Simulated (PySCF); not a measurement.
# HLaO2 with other numerical set-ups, part 2 of 3

PySCF 2.14.0; each run moves one setting of the base script, with the edits that it forces.

## 4. Density fitting weigend

Variant 2 changes density fitting: none → weigend.

Contents of input.py:

```python
from pyscf import gto, scf
from pyscf.geomopt.geometric_solver import optimize

mol = gto.M(
    atom='La 0.0451 -0.0837 -0.2297; O 1.5967 0.2709 0.9669; O -1.8989 0.3866 0.8428; H -2.1881 0.714 1.7263',
    basis='sbkjc',
    ecp={'La': 'sbkjc', 'O': 'sbkjc'},
    charge=0,
    spin=0,
    verbose=4,
)
mf = scf.UHF(mol)
mf = mf.density_fit(auxbasis='weigend')
mf.level_shift = 0.3
mf.kernel()
mol_eq = optimize(mf, maxsteps=30)
print('optimised geometry (angstrom)')
print(mol_eq.tostring('raw'))
print('orbital energies (hartree):', [e[max(0, n-3):n+3].round(4) for e, n in zip(mf.mo_energy, mol.nelec)])
```

Command:

```sh
OMP_NUM_THREADS=1 python input.py
```

The log of the run:

```text
PySCF version 2.14.0

[INPUT] verbose = 4
[INPUT] num. atoms = 4
[INPUT] num. electrons = 24
[INPUT] charge = 0
[INPUT] spin (= nelec alpha-beta = 2S) = 0
[INPUT] symmetry False subgroup None
[INPUT] Mole.unit = angstrom
[INPUT] Symbol           X                Y                Z      unit          X                Y                Z       unit  Magmom
[INPUT]  1 La     0.045100000000  -0.083700000000  -0.229700000000 AA    0.085226648218  -0.158170076626  -0.434070090813 Bohr   0.0
[INPUT]  2 O      1.596700000000   0.270900000000   0.966900000000 AA    3.017325703093   0.511926807145   1.827176189842 Bohr   0.0
[INPUT]  3 O     -1.898900000000   0.386600000000   0.842800000000 AA   -3.588400937937   0.730568119757   1.592661177783 Bohr   0.0
[INPUT]  4 H     -2.188100000000   0.714000000000   1.726300000000 AA   -4.134909733161   1.349264452939   3.262234208837 Bohr   0.0

nuclear repulsion = 44.30449718535
number of shells = 21
number of NR pGTOs = 96
number of NR cGTOs = 49
basis = sbkjc
ecp = {'La': 'sbkjc', 'O': 'sbkjc'}

******** <class 'pyscf.df.df_jk.DFUHF'> ********
method = DFUHF
initial guess = minao
damping factor = 0
level_shift factor = 0.3
DIIS = <class 'pyscf.scf.diis.CDIIS'>
diis_start_cycle = 1
diis_space = 8
diis_damp = 0
SCF conv_tol = 1e-09
SCF conv_tol_grad = None
SCF max_cycles = 50
direct_scf = False
number electrons alpha = 12  beta = 12
Set gradient conv threshold to 3.16228e-05
******** <class 'pyscf.df.df.DF'> ********
auxbasis = weigend
init E= -59.8087336789358
[... the frontier-level lines of each cycle are left out ...]
cycle= 1 E= -62.8111525318828  delta_E=   -3  |g|= 0.573  |ddm|=  3.2
cycle= 2 E= -63.001188228074  delta_E= -0.19  |g|= 0.345  |ddm|= 0.766
cycle= 3 E= -63.0600846204454  delta_E= -0.0589  |g|= 0.0855  |ddm|= 0.246
cycle= 4 E= -63.071336407963  delta_E= -0.0113  |g|= 0.0419  |ddm|= 0.144
cycle= 5 E= -63.0762600688885  delta_E= -0.00492  |g|= 0.0276  |ddm|= 0.103
cycle= 6 E= -63.0787742375077  delta_E= -0.00251  |g|= 0.0175  |ddm|= 0.0863
cycle= 7 E= -63.0797807844604  delta_E= -0.00101  |g|= 0.00942  |ddm|= 0.0594
cycle= 8 E= -63.0801016577683  delta_E= -0.000321  |g|= 0.00503  |ddm|= 0.0338
cycle= 9 E= -63.0802011438603  delta_E= -9.95e-05  |g|= 0.00281  |ddm|= 0.0178
cycle= 10 E= -63.0802292394873  delta_E= -2.81e-05  |g|= 0.00153  |ddm|= 0.00794
cycle= 11 E= -63.0802388678238  delta_E= -9.63e-06  |g|= 0.000795  |ddm|= 0.00495
cycle= 12 E= -63.0802415917262  delta_E= -2.72e-06  |g|= 0.000404  |ddm|= 0.00276
cycle= 13 E= -63.080242261726  delta_E= -6.7e-07  |g|= 0.000208  |ddm|= 0.00139
cycle= 14 E= -63.0802424240514  delta_E= -1.62e-07  |g|= 0.000104  |ddm|= 0.000661
cycle= 15 E= -63.0802424629609  delta_E= -3.89e-08  |g|= 5.29e-05  |ddm|= 0.000314
cycle= 16 E= -63.080242472618  delta_E= -9.66e-09  |g|= 2.72e-05  |ddm|= 0.000155
cycle= 17 E= -63.0802424750256  delta_E= -2.41e-09  |g|= 1.4e-05  |ddm|= 7.87e-05
cycle= 18 E= -63.0802424756303  delta_E= -6.05e-10  |g|= 7.31e-06  |ddm|= 4.07e-05
Extra cycle  E= -63.080242475807  delta_E= -1.77e-10  |g|= 3.85e-06  |ddm|= 2.74e-05
converged SCF energy = -63.080242475807  <S^2> = 2.5648799e-09  2S+1 = 1
Create scanner for <class 'pyscf.df.grad.uhf.Gradients'>
Create scanner for <class 'pyscf.df.df_jk.DFUHF'>
input.py

Current date and time:

#|     Arguments passed to driver run_optimizer():      |#
logIni                    <dir>
maxiter                   30
----------------------------------------------------------
Custom engine selected.
Bonds will be generated from interatomic distances less than 1.20 times sum of covalent radii
12 internal coordinates being used (instead of 12 Cartesians)
Internal coordinate system (atoms numbered from 1):
Distance 1-2
Distance 1-3
Distance 3-4
Angle 2-1-3
Angle 1-3-4
Dihedral 2-1-3-4
Translation-X 1-4
Translation-Y 1-4
Translation-Z 1-4
Rotation-A 1-4
Rotation-B 1-4
Rotation-C 1-4
> ===== Optimization Info: ====
> Job type: Energy minimization
> Maximum number of optimization cycles: 30
> Initial / maximum trust radius (Angstrom): 0.100 / 0.300
> Convergence Criteria:
> Will converge when all 5 criteria are reached:
>  |Delta-E| < 1.00e-06
>  RMS-Grad  < 3.00e-04
>  Max-Grad  < 4.50e-04
>  RMS-Disp  < 1.20e-03
>  Max-Disp  < 1.80e-03
> === End Optimization Info ===

Geometry optimization cycle 1
Cartesian coordinates (Angstrom)
 Atom        New coordinates             dX        dY        dZ
  La   0.045100  -0.083700  -0.229700    0.000000  0.000000  0.000000
   O   1.596700   0.270900   0.966900    0.000000  0.000000  0.000000
   O  -1.898900   0.386600   0.842800    0.000000  0.000000  0.000000
   H  -2.188100   0.714000   1.726300    0.000000  0.000000  0.000000

WARN: Mole.unit (angstrom) is changed to Bohr

New geometry
   1 La     0.045100000000  -0.083700000000  -0.229700000000 AA    0.085226648218  -0.158170076626  -0.434070090813 Bohr
   2 O      1.596700000000   0.270900000000   0.966900000000 AA    3.017325703093   0.511926807145   1.827176189842 Bohr
   3 O     -1.898900000000   0.386600000000   0.842800000000 AA   -3.588400937937   0.730568119757   1.592661177783 Bohr
   4 H     -2.188100000000   0.714000000000   1.726300000000 AA   -4.134909733161   1.349264452939   3.262234208837 Bohr

******** <class 'pyscf.scf.hf.DFUHF_Scanner'> ********
method = DFUHF_Scanner
initial guess = minao
damping factor = 0
level_shift factor = 0.3
DIIS = <class 'pyscf.scf.diis.CDIIS'>
diis_start_cycle = 1
diis_space = 8
diis_damp = 0
SCF conv_tol = 1e-09
SCF conv_tol_grad = None
SCF max_cycles = 50
direct_scf = False
number electrons alpha = 12  beta = 12
Set gradient conv threshold to 3.16228e-05
******** <class 'pyscf.df.df.DF'> ********
auxbasis = weigend
init E= -63.080242475807
cycle= 1 E= -63.0802424758361  delta_E= -2.9e-11  |g|= 3.05e-06  |ddm|= 5.59e-06
Extra cycle  E= -63.0802424758627  delta_E= -2.67e-11  |g|= 2.35e-06  |ddm|= 6.97e-06
converged SCF energy = -63.0802424758627  <S^2> = 1.7835475e-09  2S+1 = 1

******** <class 'pyscf.grad.rhf.Gradients_Scanner'> for <class 'pyscf.scf.hf.DFUHF_Scanner'> ********
unit = Eh/Bohr
--------------- DFUHF_Scanner gradients ---------------
         x                y                z
0 La     0.0022388698    -0.0027031168    -0.0073122135
1 O     0.0037396625     0.0017088835     0.0052857881
2 O    -0.0033812187    -0.0095686986    -0.0273448657
3 H    -0.0025973136     0.0105629318     0.0293712911
----------------------------------------------
cycle 1: E = -63.0802424759  dE = -63.0802  norm(grad) = 0.0440722
Step    0 : Gradient = 2.204e-02/3.132e-02 (rms/max) Energy = -63.0802424759
Hessian Eigenvalues: 2.30000e-02 5.00000e-02 5.00000e-02 ... 1.60000e-01 2.50000e-01 5.03131e-01

Geometry optimization cycle 2
Cartesian coordinates (Angstrom)
 Atom        New coordinates             dX        dY        dZ
  La   0.034721  -0.070761  -0.194655   -0.010379  0.012939  0.035045
   O   1.608980   0.261117   0.940971    0.012280 -0.009783 -0.025929
   O  -1.870974   0.392929   0.864200    0.027926  0.006329  0.021400
   H  -2.217927   0.704515   1.695784   -0.029827 -0.009485 -0.030516
New geometry
   1 La     0.034721145831  -0.070760530027  -0.194655063122 AA    0.065613456352  -0.133718022179  -0.367844758060 Bohr
   2 O      1.608979634225   0.261116868009   0.940971182940 AA    3.040530848688   0.493439367042   1.778177826866 Bohr
   3 O     -1.870973922720   0.392928982653   0.864199618469 AA   -3.535628300145   0.742528163618   1.633100595860 Bohr
   4 H     -2.217926857336   0.704514679364   1.695784261712 AA   -4.191274324683   1.331339794735   3.204567820984 Bohr

******** <class 'pyscf.scf.hf.DFUHF_Scanner'> ********
method = DFUHF_Scanner
initial guess = minao
damping factor = 0
level_shift factor = 0.3
DIIS = <class 'pyscf.scf.diis.CDIIS'>
diis_start_cycle = 1
diis_space = 8
diis_damp = 0
SCF conv_tol = 1e-09
SCF conv_tol_grad = None
SCF max_cycles = 50
direct_scf = False
number electrons alpha = 12  beta = 12
Set gradient conv threshold to 3.16228e-05
******** <class 'pyscf.df.df.DF'> ********
auxbasis = weigend
init E= -63.1050452430355
cycle= 1 E= -63.0817617654801  delta_E= 0.0233  |g|= 0.0182  |ddm|= 0.0638
cycle= 2 E= -63.0820935214192  delta_E= -0.000332  |g|= 0.00841  |ddm|= 0.0247
cycle= 3 E= -63.0821955030413  delta_E= -0.000102  |g|= 0.00439  |ddm|= 0.0158
cycle= 4 E= -63.0822264314428  delta_E= -3.09e-05  |g|= 0.00209  |ddm|= 0.00884
cycle= 5 E= -63.0822372278537  delta_E= -1.08e-05  |g|= 0.00107  |ddm|= 0.00605
cycle= 6 E= -63.0822401920156  delta_E= -2.96e-06  |g|= 0.000599  |ddm|= 0.00304
cycle= 7 E= -63.0822412168803  delta_E= -1.02e-06  |g|= 0.000331  |ddm|= 0.00167
cycle= 8 E= -63.0822416360019  delta_E= -4.19e-07  |g|= 0.000174  |ddm|= 0.00115
cycle= 9 E= -63.0822417574183  delta_E= -1.21e-07  |g|= 9.55e-05  |ddm|= 0.000627
cycle= 10 E= -63.0822417919269  delta_E= -3.45e-08  |g|= 5.44e-05  |ddm|= 0.00033
cycle= 11 E= -63.0822418024875  delta_E= -1.06e-08  |g|= 3.04e-05  |ddm|= 0.000176
cycle= 12 E= -63.0822418058422  delta_E= -3.35e-09  |g|= 1.65e-05  |ddm|= 9.65e-05
cycle= 13 E= -63.0822418068428  delta_E= -1e-09  |g|= 9.41e-06  |ddm|= 5.12e-05
cycle= 14 E= -63.082241807161  delta_E= -3.18e-10  |g|= 4.75e-06  |ddm|= 3e-05
Extra cycle  E= -63.0822418072462  delta_E= -8.52e-11  |g|= 2.5e-06  |ddm|= 1.58e-05
converged SCF energy = -63.0822418072462  <S^2> = 8.5798035e-12  2S+1 = 1

******** <class 'pyscf.grad.rhf.Gradients_Scanner'> for <class 'pyscf.scf.hf.DFUHF_Scanner'> ********
unit = Eh/Bohr
--------------- DFUHF_Scanner gradients ---------------
         x                y                z
0 La     0.0043403327     0.0032475986     0.0096906066
1 O    -0.0078523512    -0.0014085967    -0.0049706235
2 O    -0.0040888576    -0.0015401059    -0.0048573859
3 H     0.0076008761    -0.0002988960     0.0001374028
----------------------------------------------
cycle 2: E = -63.0822418072  dE = -0.00199933  norm(grad) = 0.0176695
Step    1 : Displace = 3.745e-02/4.371e-02 (rms/max) Trust = 1.000e-01 (=) Grad = 8.835e-03/1.110e-02 (rms/max) E (change) = -63.0822418072 (-1.999e-03) Quality = 1.052
Hessian Eigenvalues: 2.30000e-02 5.00000e-02 5.00000e-02 ... 1.91914e-01 2.50587e-01 6.09043e-01

Geometry optimization cycle 3
Cartesian coordinates (Angstrom)
 Atom        New coordinates             dX        dY        dZ
  La   0.043606  -0.066990  -0.182915    0.008885  0.003770  0.011740
   O   1.675778   0.247520   0.911326    0.066799 -0.013597 -0.029645
   O  -1.862880   0.405755   0.901316    0.008094  0.012826  0.037116
   H  -2.301705   0.701516   1.676573   -0.083778 -0.002999 -0.019211
New geometry
   1 La     0.043606480539  -0.066990091140  -0.182915089305 AA    0.082404305475  -0.126592925314  -0.345659422837 Bohr
   2 O      1.675778283455   0.247519701576   0.911326064130 AA    3.166762001224   0.467744446413   1.722156671383 Bohr
   3 O     -1.862880231724   0.405754633366   0.901316013185 AA   -3.520333440825   0.766765130834   1.703240416605 Bohr
   4 H     -2.301704532271   0.701515756198   1.676573011990 AA   -4.349591185662   1.325672651281   3.168263820499 Bohr

******** <class 'pyscf.scf.hf.DFUHF_Scanner'> ********
method = DFUHF_Scanner
initial guess = minao
damping factor = 0
level_shift factor = 0.3
DIIS = <class 'pyscf.scf.diis.CDIIS'>
diis_start_cycle = 1
diis_space = 8
diis_damp = 0
SCF conv_tol = 1e-09
SCF conv_tol_grad = None
SCF max_cycles = 50
direct_scf = False
number electrons alpha = 12  beta = 12
Set gradient conv threshold to 3.16228e-05
******** <class 'pyscf.df.df.DF'> ********
auxbasis = weigend
init E= -63.0873904604721
cycle= 1 E= -63.0828351453798  delta_E= 0.00456  |g|= 0.0213  |ddm|= 0.066
cycle= 2 E= -63.0832746989977  delta_E= -0.00044  |g|= 0.0111  |ddm|= 0.0265
cycle= 3 E= -63.0834087413253  delta_E= -0.000134  |g|= 0.00659  |ddm|= 0.0159
cycle= 4 E= -63.0834689405797  delta_E= -6.02e-05  |g|= 0.00265  |ddm|= 0.0121
cycle= 5 E= -63.0834849290014  delta_E= -1.6e-05  |g|= 0.00125  |ddm|= 0.00744
cycle= 6 E= -63.083488975385  delta_E= -4.05e-06  |g|= 0.000635  |ddm|= 0.00365
cycle= 7 E= -63.0834901346615  delta_E= -1.16e-06  |g|= 0.000352  |ddm|= 0.00171
cycle= 8 E= -63.0834905861995  delta_E= -4.52e-07  |g|= 0.000179  |ddm|= 0.00108
cycle= 9 E= -63.0834907085545  delta_E= -1.22e-07  |g|= 8.8e-05  |ddm|= 0.000585
cycle= 10 E= -63.0834907373039  delta_E= -2.87e-08  |g|= 4.62e-05  |ddm|= 0.000284
cycle= 11 E= -63.0834907445338  delta_E= -7.23e-09  |g|= 2.25e-05  |ddm|= 0.000141
cycle= 12 E= -63.0834907461518  delta_E= -1.62e-09  |g|= 1.08e-05  |ddm|= 6.17e-05
cycle= 13 E= -63.0834907465471  delta_E= -3.95e-10  |g|= 5.31e-06  |ddm|= 3.02e-05
Extra cycle  E= -63.0834907466383  delta_E= -9.12e-11  |g|= 3.06e-06  |ddm|= 1.43e-05
converged SCF energy = -63.0834907466383  <S^2> = 1.6697754e-13  2S+1 = 1

******** <class 'pyscf.grad.rhf.Gradients_Scanner'> for <class 'pyscf.scf.hf.DFUHF_Scanner'> ********
unit = Eh/Bohr
--------------- DFUHF_Scanner gradients ---------------
         x                y                z
0 La    -0.0004808035    -0.0006798905    -0.0019736020
1 O     0.0024537490     0.0007518921     0.0024297658
2 O    -0.0155211830     0.0055827778 
[...]
281967209899868
cycle= 2 E= -63.0850073699344  delta_E= -2.44e-06  |g|= 0.000809  |ddm|= 0.00202
cycle= 3 E= -63.0850082245369  delta_E= -8.55e-07  |g|= 0.000474  |ddm|= 0.0011
cycle= 4 E= -63.0850086756066  delta_E= -4.51e-07  |g|= 0.000205  |ddm|= 0.000943
cycle= 5 E= -63.0850087907453  delta_E= -1.15e-07  |g|= 0.000107  |ddm|= 0.000486
cycle= 6 E= -63.0850088287747  delta_E= -3.8e-08  |g|= 5.32e-05  |ddm|= 0.000303
cycle= 7 E= -63.0850088389499  delta_E= -1.02e-08  |g|= 2.73e-05  |ddm|= 0.000162
cycle= 8 E= -63.085008841582  delta_E= -2.63e-09  |g|= 1.41e-05  |ddm|= 8.42e-05
cycle= 9 E= -63.0850088422836  delta_E= -7.02e-10  |g|= 7.16e-06  |ddm|= 4.47e-05
Extra cycle  E= -63.0850088424443  delta_E= -1.61e-10  |g|= 3.42e-06  |ddm|= 1.83e-05
converged SCF energy = -63.0850088424443  <S^2> = -1.5987212e-14  2S+1 = 1

******** <class 'pyscf.grad.rhf.Gradients_Scanner'> for <class 'pyscf.scf.hf.DFUHF_Scanner'> ********
unit = Eh/Bohr
--------------- DFUHF_Scanner gradients ---------------
         x                y                z
0 La     0.0007134688     0.0000697988     0.0002878443
1 O    -0.0002650027    -0.0001125505    -0.0003505259
2 O    -0.0002607113    -0.0000623140    -0.0002083554
3 H    -0.0001877547     0.0001050658     0.0002710369
----------------------------------------------
cycle 6: E = -63.0850088424  dE = -6.40292e-06  norm(grad) = 0.0010186
Step    5 : Displace = 3.254e-03/4.532e-03 (rms/max) Trust = 3.000e-01 (+) Grad = 5.093e-04/7.725e-04 (rms/max) E (change) = -63.0850088424 (-6.403e-06) Quality = 1.036
Hessian Eigenvalues: 2.30000e-02 3.16499e-02 5.00000e-02 ... 1.74663e-01 2.98773e-01 6.54897e-01

Geometry optimization cycle 7
Cartesian coordinates (Angstrom)
 Atom        New coordinates             dX        dY        dZ
  La   0.058382  -0.055004  -0.147313   -0.001338 -0.000919 -0.002756
   O   1.754645   0.221701   0.848863   -0.003966  0.001051  0.002445
   O  -1.809553   0.429182   0.974055    0.002728 -0.000045  0.000224
   H  -2.448674   0.691922   1.630695    0.002576 -0.000087  0.000088
New geometry
   1 La     0.058382252109  -0.055004430581  -0.147313132659 AA    0.110326467021  -0.103943309436  -0.278381475277 Bohr
   2 O      1.754645054981   0.221700694095   0.848862667582 AA    3.315798599737   0.418953593465   1.604117959098 Bohr
   3 O     -1.809552828180   0.429182198300   0.974055379915 AA   -3.419559253192   0.811036812326   1.840697898198 Bohr
   4 H     -2.448674478910   0.691921538186   1.630695085164 AA   -4.627324133353   1.307542206860   3.081567103634 Bohr

******** <class 'pyscf.scf.hf.DFUHF_Scanner'> ********
method = DFUHF_Scanner
initial guess = minao
damping factor = 0
level_shift factor = 0.3
DIIS = <class 'pyscf.scf.diis.CDIIS'>
diis_start_cycle = 1
diis_space = 8
diis_damp = 0
SCF conv_tol = 1e-09
SCF conv_tol_grad = None
SCF max_cycles = 50
direct_scf = False
number electrons alpha = 12  beta = 12
Set gradient conv threshold to 3.16228e-05
******** <class 'pyscf.df.df.DF'> ********
auxbasis = weigend
init E= -63.0850222731652
cycle= 1 E= -63.0850096452561  delta_E= 1.26e-05  |g|= 0.000998  |ddm|= 0.00453
cycle= 2 E= -63.0850111414402  delta_E= -1.5e-06  |g|= 0.00056  |ddm|= 0.00151
cycle= 3 E= -63.0850117893225  delta_E= -6.48e-07  |g|= 0.00031  |ddm|= 0.00115
cycle= 4 E= -63.0850119759541  delta_E= -1.87e-07  |g|= 0.000143  |ddm|= 0.000596
cycle= 5 E= -63.085012032564  delta_E= -5.66e-08  |g|= 7.85e-05  |ddm|= 0.000348
cycle= 6 E= -63.0850120516691  delta_E= -1.91e-08  |g|= 4.24e-05  |ddm|= 0.000213
cycle= 7 E= -63.0850120577639  delta_E= -6.09e-09  |g|= 2.24e-05  |ddm|= 0.000127
cycle= 8 E= -63.0850120596963  delta_E= -1.93e-09  |g|= 1.14e-05  |ddm|= 7.73e-05
cycle= 9 E= -63.0850120601877  delta_E= -4.91e-10  |g|= 6.32e-06  |ddm|= 3.88e-05
Extra cycle  E= -63.0850120603361  delta_E= -1.48e-10  |g|= 2.97e-06  |ddm|= 1.95e-05
converged SCF energy = -63.0850120603361  <S^2> = -1.2434498e-14  2S+1 = 1

******** <class 'pyscf.grad.rhf.Gradients_Scanner'> for <class 'pyscf.scf.hf.DFUHF_Scanner'> ********
unit = Eh/Bohr
--------------- DFUHF_Scanner gradients ---------------
         x                y                z
0 La     0.0000441972    -0.0000043617    -0.0000067100
1 O     0.0000365644    -0.0000046254    -0.0000082770
2 O     0.0001580283    -0.0000953421    -0.0002474684
3 H    -0.0002387899     0.0001043292     0.0002624555
----------------------------------------------
cycle 7: E = -63.0850120603  dE = -3.21789e-06  norm(grad) = 0.000485321
Step    6 : Displace = 3.435e-03/4.796e-03 (rms/max) Trust = 3.000e-01 (=) Grad = 2.427e-04/3.698e-04 (rms/max) E (change) = -63.0850120603 (-3.218e-06) Quality = 1.149
Hessian Eigenvalues: 2.30000e-02 3.10863e-02 4.99997e-02 ... 1.74134e-01 3.15706e-01 6.23877e-01

Geometry optimization cycle 8
Cartesian coordinates (Angstrom)
 Atom        New coordinates             dX        dY        dZ
  La   0.058105  -0.055142  -0.147736   -0.000277 -0.000138 -0.000423
   O   1.753717   0.221882   0.849252   -0.000928  0.000181  0.000389
   O  -1.808899   0.429250   0.974330    0.000654  0.000068  0.000275
   H  -2.448123   0.691811   1.630454    0.000551 -0.000111 -0.000241
New geometry
   1 La     0.058105376429  -0.055142425171  -0.147736451420 AA    0.109803247816  -0.104204081418  -0.279181431799 Bohr
   2 O      1.753716888967   0.221881648816   0.849252031506 AA    3.314044620172   0.419295548329   1.604853750277 Bohr
   3 O     -1.808899084902   0.429250270461   0.974330290156 AA   -3.418323857440   0.811165450066   1.841217403264 Bohr
   4 H     -2.448123180495   0.691810505895   1.630454129760 AA   -4.626282330335   1.307332386237   3.081111763912 Bohr

******** <class 'pyscf.scf.hf.DFUHF_Scanner'> ********
method = DFUHF_Scanner
initial guess = minao
damping factor = 0
level_shift factor = 0.3
DIIS = <class 'pyscf.scf.diis.CDIIS'>
diis_start_cycle = 1
diis_space = 8
diis_damp = 0
SCF conv_tol = 1e-09
SCF conv_tol_grad = None
SCF max_cycles = 50
direct_scf = False
number electrons alpha = 12  beta = 12
Set gradient conv threshold to 3.16228e-05
******** <class 'pyscf.df.df.DF'> ********
auxbasis = weigend
init E= -63.0852697678683
cycle= 1 E= -63.08501216212  delta_E= 0.000258  |g|= 0.00023  |ddm|= 0.000938
cycle= 2 E= -63.0850122242622  delta_E= -6.21e-08  |g|= 0.00012  |ddm|= 0.000312
cycle= 3 E= -63.0850122453321  delta_E= -2.11e-08  |g|= 7.36e-05  |ddm|= 0.000188
cycle= 4 E= -63.0850122550623  delta_E= -9.73e-09  |g|= 3.4e-05  |ddm|= 0.000137
cycle= 5 E= -63.0850122578205  delta_E= -2.76e-09  |g|= 1.89e-05  |ddm|= 7.54e-05
cycle= 6 E= -63.085012258821  delta_E= -1e-09  |g|= 9.62e-06  |ddm|= 4.83e-05
cycle= 7 E= -63.0850122591432  delta_E= -3.22e-10  |g|= 4.94e-06  |ddm|= 2.92e-05
Extra cycle  E= -63.0850122592261  delta_E= -8.29e-11  |g|= 2.83e-06  |ddm|= 1.37e-05
converged SCF energy = -63.0850122592261  <S^2> = -1.7763568e-14  2S+1 = 1

******** <class 'pyscf.grad.rhf.Gradients_Scanner'> for <class 'pyscf.scf.hf.DFUHF_Scanner'> ********
unit = Eh/Bohr
--------------- DFUHF_Scanner gradients ---------------
         x                y                z
0 La     0.0000148957     0.0000056956     0.0000178253
1 O    -0.0000233192    -0.0000037411    -0.0000134950
2 O    -0.0000037276     0.0000045346     0.0000125324
3 H     0.0000121511    -0.0000064891    -0.0000168627
----------------------------------------------
cycle 8: E = -63.0850122592  dE = -1.9889e-07  norm(grad) = 4.447e-05
Step    7 : Displace = 7.420e-04/1.026e-03 (rms/max) Trust = 3.000e-01 (=) Grad = 2.224e-05/2.720e-05 (rms/max) E (change) = -63.0850122592 (-1.989e-07) Quality = 0.938
Hessian Eigenvalues: 2.30000e-02 3.10863e-02 4.99997e-02 ... 1.74134e-01 3.15706e-01 6.23877e-01
Converged! =D

    #| If this code has benefited your research, please support us by citing: |#
    #| Wang, L.-P.; Song, C.C. (2016) "Geometry optimization made simple with |#
    #| translation and rotation coordinates", J. Chem, Phys. 144, 214108.     |#
    #|                                     |#
optimised geometry (angstrom)
La          0.05810538       -0.05514243       -0.14773645
O           1.75371689        0.22188165        0.84925203
O          -1.80889908        0.42925027        0.97433029
H          -2.44812318        0.69181051        1.63045413
orbital energies (hartree): [array([-0.3583, -0.3558, -0.3432, -0.0203,  0.0153,  0.034 ]), array([-0.3583, -0.3558, -0.3432, -0.0203,  0.0153,  0.034 ])]
```

It took 17 s on 1 thread of Arm Neoverse N1, shared host.

The density fitting (weigend) was meant as a poor choice, so the numbers below may not describe HLaO2 as the base run means it. Outcome: at the starting geometry E(SCF) = -63.080242 Eh; the optimisation lowers the energy by 0.130 eV.

The weigend set is made for the Coulomb term alone, and here it fits exchange too.

The steps of the relaxation:

| step | energy from step 1 (hartree) |
| --- | --- |
| 1 | 0.000000 |
| 2 | -0.001999 |
| 3 | -0.003248 |
| 4 | -0.004584 |
| 5 | -0.004760 |
| 6 | -0.004766 |
| 7 | -0.004770 |
| 8 | -0.004770 |

Distances of close pairs at the start and the end, largest changes first:

| bond | before (Å) | after (Å) | change (Å) |
| --- | --- | --- | --- |
| La1–O3 | 2.269 | 2.231 | -0.038 |
| O3–H4 | 0.986 | 0.953 | -0.033 |
| La1–O2 | 1.991 | 1.986 | -0.005 |

[end of part 2 of 3]
